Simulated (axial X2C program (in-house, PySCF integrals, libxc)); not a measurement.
**RuSi: from the state search to constants**

Aim: find the lowest determinant of RuSi, scan the bond at several levels and fit the constants, once spin-free and once with spin–orbit coupling.

Method: all-electron X2C, Ru dyall-cv3z, Si dyall-v3z; program: an in-house X2C program for linear molecules on PySCF integrals.

All values are calculated.

### 1 Set-up

Contents of task.json:

```json
{"zs": [44, 14], "q": 0, "bas": ["dyall-cv3z", "dyall-v3z"], "levels": ["PBE0", "HF", "r2SCAN0"], "cc": true, "r0": 2.41, "thr": -2.0, "nmax": 90, "npts": 10, "nst": 2, "ntry": 6}
```

Keys: zs atomic numbers; q charge; bas basis sets; levels methods (HF also brings MP2); cc coupled cluster on or off; r0 starting distance in Å; thr threshold in hartree for freezing inner shells (an s shell follows its p shell); nmax most natural virtual spinors; npts points asked for on the curve; nst determinants followed; ntry starts of the search.

Command:

```
python so2c.py task.json out
```

Spin-free means the one-electron spin-free X2C Hamiltonian; two-component (2c) means X2C with spin–orbit coupling and atomic mean-field two-electron Coulomb and Gaunt terms. Basis: Ru dyall-cv3z contracted to [12s12p8d5f3g], Si dyall-v3z contracted to [8s7p2d1f]; Gaussian nuclei, density fitting. Masses: Ru 101.904 u, Si 27.977 u.

Notation: σ, π±, δ± give the projection m of an orbital's angular momentum (0, ±1, ±2), α and β its spin, Λ and M_S the sums; ω is the projection of a spinor's total angular momentum and Ω the sum. Logs are in hartree.

The results follow Hamiltonian by Hamiltonian and level by level.

### 2 Search for the lowest determinant

PBE0 moves the distance from 2.410 Å to 2.098 Å and compares determinants there.

Spin-free determinants:

```
ΔE (eV)           state                               open shells
   0.00  M_S = 1, Λ = 2   beyond closed shells: σα, δ+α, δ+β, δ-α
   0.38  M_S = 1, Λ = 0            beyond closed shells: δ+α, δ-α
   0.40  M_S = 0, Λ = 2   beyond closed shells: σβ, δ+α, δ+β, δ-α
   0.75  M_S = 2, Λ = 1   beyond closed shells: σα, π+α, δ+α, δ-α
   1.08  M_S = 1, Λ = 1   beyond closed shells: σα, π+β, δ+α, δ-α
   1.36  M_S = 1, Λ = 1  beyond closed shells: π-α, δ+α, δ+β, δ-α
   1.36  M_S = 1, Λ = 3  beyond closed shells: π+α, δ+α, δ+β, δ-α
```

Two-component determinants:

```csv
ΔE (eV),state,open shells
0.00,Ω = 3,"excess of +ω over −ω: ω = 1/2, ω = 5/2"
0.23,Ω = 1,"excess of +ω over −ω: ω = -1/2, ω = 3/2"
0.41,Ω = 2,"excess of +ω over −ω: ω = -1/2, ω = 5/2"
0.50,Ω = 1,"excess of +ω over −ω: ω = -3/2, ω = 5/2"
0.62,Ω = 2,"excess of +ω over −ω: ω = 1/2, ω = 3/2"
0.93,Ω = 0,closed shell
1.16,Ω = 2,"excess of +ω over −ω: 2 × ω = 1/2, ω = -3/2, ω = 5/2"
```

### 3 PBE0, spin-free

State followed: M_S = 1, Λ = 2 (beyond closed shells: σα, δ+α, δ+β, δ-α). The scan is laid around 2.098 Å, a first estimate of the minimum, and this SCF restarts from the orbitals of the search.

The SCF at the reference distance of 2.098 Å:

```text
spin-free X2C-1e  PBE0
basis functions 196  fitting functions 970  grid points 5077
iter        total energy     max residual
   1      -4820.050195958     8.93e-06
   2      -4820.050195939     3.83e-05
   3      -4820.050195961     4.35e-06
   4      -4820.050195961     3.50e-06
converged
one-electron -6959.79563690  Coulomb 2139.70180679  exact exchange -38.18239550  xc functional -117.14726011  nuclear repulsion 155.37328976
```

Along the bond, energies from the lowest point:

```
R (Å)  E (eV)  μ (D)  HOMO (eV)  LUMO (eV)  iterations
1.825  1.0440  -0.87      -5.00      -2.45          16
1.909  0.4101  -1.03      -5.08      -2.48          16
1.972  0.1500  -1.13      -5.14      -2.49          17
2.035  0.0250  -1.22      -5.19      -2.49          17
2.098  0.0000  -1.30      -5.23      -2.49           4
2.171  0.0585  -1.39      -5.29      -2.49          18
2.245  0.1806  -1.47      -5.34      -2.49          18
2.339  0.3954  -1.57      -5.40      -2.49          17
2.455  0.7087  -1.64      -5.46      -2.51          18
2.623  1.2028  -1.69      -5.54      -2.68          21
```

Dipoles are positive if Si is the positive end.

Outer orbitals at the reference distance:

| symmetry | occupied | ε (eV) | atomic character |
| --- | --- | --- | --- |
| σβ | yes | -12.28 | 59% Si s, 16% Ru d, 12% Ru p |
| σα | yes | -11.90 | 57% Si s, 19% Ru d, 12% Ru s |
| π-α | yes | -7.35 | 84% Ru d, 12% Si p, 2% Si d |
| π+α | yes | -7.35 | 84% Ru d, 12% Si p, 2% Si d |
| σα | yes | -7.32 | 68% Ru d, 16% Si p, 9% Si s |
| δ-α | yes | -6.88 | 99% Ru d |
| δ+α | yes | -6.88 | 99% Ru d |
| π+β | yes | -6.43 | 64% Ru d, 30% Si p, 3% Ru p |
| π-β | yes | -6.32 | 62% Ru d, 32% Si p, 3% Ru p |
| σβ | yes | -6.30 | 45% Ru d, 40% Si p, 8% Si s |
| δ+β | yes | -5.32 | 99% Ru d |
| σα | yes | -5.23 | 44% Si p, 44% Ru s, 7% Ru d |
| σβ | no | -2.49 | 43% Ru s, 28% Ru d, 25% Si p |
| π+α | no | -2.17 | 52% Si p, 32% Ru p, 12% Ru d |
| π-α | no | -2.17 | 52% Si p, 32% Ru p, 12% Ru d |
| π+β | no | -1.94 | 43% Si p, 31% Ru d, 18% Ru p |

PBE0 fields in the half plane through the axis: z from -2.4 to 4.2 Å across, distance from the axis 0.15 to 2.25 Å upwards; Ru lies at z = 0 and Si at z = 2.098 Å; the ELF is damped to zero where the density is low.

log10 density (e/bohr³). Ten even steps from '0' (-4.23 ) to '9' (1.72 ):
```
00011122222222222111100
00112222222222222222110
01122233333333333322211
01223334444444443333221
11223445554444444443322
12234456665555555444332
12234567776555565544332
12334567976555787554432
```

ELF. Ten even steps from '0' (0.00 ) to '9' (0.98 ):
```
00000011111111111110000
00001111122233223333200
00001112222345445666531
00011112222466667888864
00011123322467668999986
00111235653476213899998
00111367575462151299999
00112471617450858089999
```

Re = 2.086 Å, ωe = 485 cm⁻¹, ωexe = 2.5 cm⁻¹, Be = 0.1766 cm⁻¹, De = 3.54 eV, μ = -1.28 D.

### 4 HF, spin-free

Output at 2.098 Å:

```text
spin-free X2C-1e  HF
basis functions 196  fitting functions 970  grid points 5077
iter        total energy     max residual
   1      -4817.450122360     2.77e-01
   2      -4817.480471358     1.06e-02
   3      -4817.486413053     1.51e-02
   4      -4817.489775999     1.15e-02
   5      -4817.494133302     1.00e-02
   6      -4817.502962758     7.16e-03
   7      -4817.509672554     3.79e-03
   8      -4817.510550719     4.14e-03
   9      -4817.512639251     2.95e-03
  10      -4817.513939782     1.87e-03
  11      -4817.514551253     1.51e-03
  12      -4817.515358616     1.45e-03
  13      -4817.515486012     1.21e-03
  14      -4817.515576726     1.18e-03
  15      -4817.516045178     1.06e-03
  16      -4817.516321203     8.72e-04
  17      -4817.516524960     4.09e-04
  18      -4817.516502852     4.75e-04
  19      -4817.516544175     1.28e-04
  20      -4817.516546989     9.01e-05
  21      -4817.516548052     4.79e-05
  22      -4817.516548233     2.05e-05
  23      -4817.516548280     1.31e-05
  24      -4817.516548296     1.92e-06
  25      -4817.516548296     7.80e-07
converged
one-electron -6955.82647789  Coulomb 2135.87132034  exact exchange -152.93468051  xc functional 0.00000000  nuclear repulsion 155.37328976
```

No constants are quoted: too few points lie around the minimum for a second fit to confirm the first.

### 5 r2SCAN0, spin-free

The SCF at the reference distance of 2.098 Å:

```text
spin-free X2C-1e  r2SCAN0
basis functions 196  fitting functions 970  grid points 5077
iter        total energy     max residual
   1      -4820.422326360     6.58e-02
   2      -4820.424734407     1.88e-03
   3      -4820.424508274     5.16e-03
   4      -4820.424896817     1.62e-03
   5      -4820.424968895     8.90e-04
   6      -4820.425020457     7.04e-04
   7      -4820.425099124     9.29e-04
   8      -4820.425179262     2.39e-04
   9      -4820.425192396     9.10e-05
  10      -4820.425193843     6.88e-05
  11      -4820.425194063     2.15e-05
  12      -4820.425194103     9.09e-06
  13      -4820.425194133     6.49e-06
  14      -4820.425194138     1.96e-06
  15      -4820.425194138     7.24e-07
converged
one-electron -6959.71041440  Coulomb 2139.65203620  exact exchange -38.19527467  xc functional -117.54483103  nuclear repulsion 155.37328976
```

Re = 2.087 Å, ωe = 467 cm⁻¹, Be = 0.1763 cm⁻¹, De = 3.09 eV, μ = -1.54 D. ⟨S²⟩ = 2.31 against 2.00 for a pure state, so this determinant mixes spins.

### 6 Correlated methods, spin-free

Correlated methods: 12 electrons correlated (frozen shells, counted by type: Ru 4 s, 3 p, 1 d; Si 2 s, 1 p), 262 virtual spinors in MP2, 90 natural virtuals in coupled cluster.

Output of the correlated part at 2.098 Å:

```text
correlated 12  virtual 262  natural virtual 90  E(MP2) -0.327923620  MP2 remainder -0.021223878
iter   CCSD correlation   residual
   1     -0.300011695   2.17e-01
   2     -0.316698634   1.29e-01
   3     -0.331951387   8.95e-02
   4     -0.339850071   5.22e-02
   5     -0.345358405   2.97e-02
   6     -0.346116369   1.29e-02
   7     -0.346758685   6.58e-03
   8     -0.346781294   3.23e-03
   9     -0.346823665   1.60e-03
  10     -0.346873302   5.65e-04
  11     -0.346862834   2.45e-04
  12     -0.346867886   1.11e-04
  13     -0.346864595   5.89e-05
  14     -0.346862672   2.78e-05
  15     -0.346861699   1.40e-05
  16     -0.346861166   7.04e-06
  17     -0.346860969   3.62e-06
  18     -0.346860811   2.20e-06
  19     -0.346860680   9.70e-07
  20     -0.346860667   4.41e-07
(T) -0.023113513  T1 0.1602  D1 0.2606  max T2 0.080
```

T1 in the output is the amplitude norm over the root of the electron number; divide by √2 for the Lee–Taylor value.

MP2: No constants are quoted: the reference is strongly spin-contaminated.

CCSD: No constants are quoted: the scan has only 5 points.

CCSD(T): No constants are quoted: the scan has only 5 points.

### 7 A higher determinant, spin-free

State: M_S = 1, Λ = 0 (beyond closed shells: δ+α, δ-α).

Output at the reference distance:

```text
spin-free X2C-1e  PBE0
basis functions 196  fitting functions 970  grid points 5077
iter        total energy     max residual
   1      -4820.036306509     1.30e-05
   2      -4820.036306477     4.68e-05
   3      -4820.036306513     2.80e-06
   4      -4820.036306513     2.05e-06
converged
one-electron -6957.38241367  Coulomb 2137.24933139  exact exchange -38.17376017  xc functional -117.10275382  nuclear repulsion 155.37328976
```

```
R (Å)  E above the lowest PBE0 point (eV)
1.825                               1.788
1.909                               1.012
1.972                               0.663
2.035                               0.463
2.098                               0.378
2.171                               0.385
2.245                               0.474
2.339                               0.667
2.455                               0.973
```

Re = 2.129 Å, ωe = 480 cm⁻¹, ωexe = 1.96 cm⁻¹, Be = 0.1695 cm⁻¹, μ = -0.84 D. ⟨S²⟩ = 2.23 against 2.00 for a pure state, so this determinant mixes spins. Te = 0.37 eV.

### 8 The spin-free curves together

Energy (eV) of the followed determinant, spin-free, from each level's lowest point:

```
R (Å)   PBE0     HF  MP2 (spin-contaminated)   CCSD  CCSD(T)  r2SCAN0
1.825  1.044  2.340                    0.594    n/a      n/a    1.005
1.909  0.410    n/a                      n/a    n/a      n/a    0.392
1.972  0.150    n/a                      n/a    n/a      n/a    0.144
2.035  0.025  0.929                    0.000  0.025    0.019    0.025
2.098  0.000  0.629                    0.120  0.000    0.000    0.000
2.171  0.059  0.372                    0.262  0.058    0.066    0.053
2.245  0.181  0.196                    0.420  0.187    0.206    0.166
2.339  0.395  0.061                    0.639  0.424    0.462    0.370
2.455  0.709  0.000                    0.919    n/a      n/a    0.670
2.623  1.203  0.051                    1.329    n/a      n/a    1.144
```

[end of part 1 of 2]

Timing: 13 timed runs behind this (inputs of 2 atoms) took 5.7 to 67 s of wall time each (median 13 s), on one thread of Arm Neoverse V1. The hosts were shared, so the times are rough.
